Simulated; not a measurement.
# Cr3TeO8: the cost of one run

Program: an electronic-structure code. Level of theory: DFT, PBE, plane-wave PAW, default files, scalar-relativistic, as far as a step names no other. These are calculated values, not measurements.

1 further run of the same task is left out (it didn't finish).

**1. The structure to begin with**

Symmetry: P6_3mc, No. 186, hexagonal system. The conventional cell has a = 5.980 Å, b = 5.980 Å, c = 9.180 Å, α = 90.00°, β = 90.00°, γ = 120.00°. Cr (site symmetry m) has 6 O at 1.92 to 2.07 Å as nearest neighbours. Te (site symmetry 3m) has 6 O at 1.93 to 2.01 Å as nearest neighbours. O (site symmetry m) has 1 Te at 1.93 Å and 2 Cr at 2.07 Å as nearest neighbours. Around O (site symmetry m) lie 1 Te at 2.01 Å and 2 Cr at 2.01 Å. O (site symmetry 3m) is surrounded by 3 Cr at 1.94 Å. O (site symmetry 3m) is surrounded by 3 Cr at 1.92 Å.

Coordinates:

```xyz
24
Lattice="5.9801 0.0000 0.0000 -2.9901 5.1790 0.0000 0.0000 0.0000 9.1802" Properties=species:S:1:pos:R:3 pbc="T T T"
Cr   -1.4589    4.2949    1.9549
Cr    0.0000    1.7681    1.9549
Cr    1.4589    4.2949    1.9549
Cr    1.5312    0.8840    6.5450
Cr    2.9901    3.4109    6.5450
Cr    4.4490    0.8840    6.5450
Te    0.0000    3.4526    4.5034
Te    2.9901    1.7263    9.0935
O    -1.4468    4.2879    5.4797
O    -1.2976    2.7035    3.1689
O     0.0000    3.4526    0.9992
O     0.0000    0.0000    2.6928
O     0.0000    0.0000    7.2829
O     0.0000    1.7821    5.4797
O     0.0000    4.9510    3.1689
O     1.2976    2.7035    3.1689
O     1.5433    0.8910    0.8896
O     1.4468    4.2879    5.4797
O     1.6925    2.4755    7.7590
O     2.9901    0.2280    7.7590
O     2.9901    1.7263    5.5893
O     2.9901    3.3969    0.8896
O     4.2877    2.4755    7.7590
O     4.4368    0.8910    0.8896
```

**2. Gradients at the starting positions**

Contents of input.yaml:

```yaml
crystal:
  lattice:
    - [5.9801385939, 0.0, 0.0]
    - [-2.990069297, 5.1789519405, 0.0]
    - [0.0, 0.0, 9.180199002]
  atoms:
    - { symbol: Cr, position: [0.170696, 0.829304, 0.212947] }
    - { symbol: Cr, position: [0.170696, 0.341392, 0.212947] }
    - { symbol: Cr, position: [0.658608, 0.829304, 0.212947] }
    - { symbol: Cr, position: [0.341392, 0.170696, 0.712947] }
    - { symbol: Cr, position: [0.829304, 0.658608, 0.712947] }
    - { symbol: Cr, position: [0.829304, 0.170696, 0.712947] }
    - { symbol: Te, position: [0.3333333333, 0.6666666667, 0.490552] }
    - { symbol: Te, position: [0.6666666667, 0.3333333333, 0.990552] }
    - { symbol: O, position: [0.172048, 0.827952, 0.596905] }
    - { symbol: O, position: [0.04402299, 0.522011495, 0.345193] }
    - { symbol: O, position: [0.3333333333, 0.6666666667, 0.108842] }
    - { symbol: O, position: [0.0, 0.0, 0.293326] }
    - { symbol: O, position: [0.0, 0.0, 0.793326] }
    - { symbol: O, position: [0.172048, 0.344096, 0.596905] }
    - { symbol: O, position: [0.477988505, 0.95597701, 0.345193] }
    - { symbol: O, position: [0.477988505, 0.522011495, 0.345193] }
    - { symbol: O, position: [0.344096, 0.172048, 0.096905] }
    - { symbol: O, position: [0.655904, 0.827952, 0.596905] }
    - { symbol: O, position: [0.522011495, 0.477988505, 0.845193] }
    - { symbol: O, position: [0.522011495, 0.04402299, 0.845193] }
    - { symbol: O, position: [0.6666666667, 0.3333333333, 0.608842] }
    - { symbol: O, position: [0.827952, 0.655904, 0.096905] }
    - { symbol: O, position: [0.95597701, 0.477988505, 0.845193] }
    - { symbol: O, position: [0.827952, 0.172048, 0.096905] }
kpoints:
  mp_grid: { grid: [5, 5, 3] }
scf:
  occupations: { method: fermi_dirac, width: 0.02 }
hamiltonian:
  xc: pbe
  pseudopotentials: { kind: paw }
output:
  forces: true
  stress: true
  populations: true
  efg:
    quadrupole_moments_barn: { Cr: -0.15, O: -0.02558 }
    contact_densities: true
```

Command:

```sh
dft run input.yaml --threads 1 --pin off --max-ram 2560MiB --backend cpu --events-out ev --progress --plain --runs-dir out
```

**Question.** How long does this run take on 1 thread of Intel Xeon Platinum 8375C at 2.90GHz (Ice Lake), shared host, and how much memory does it need?

About 42 s, with a peak of 0.82 GiB.
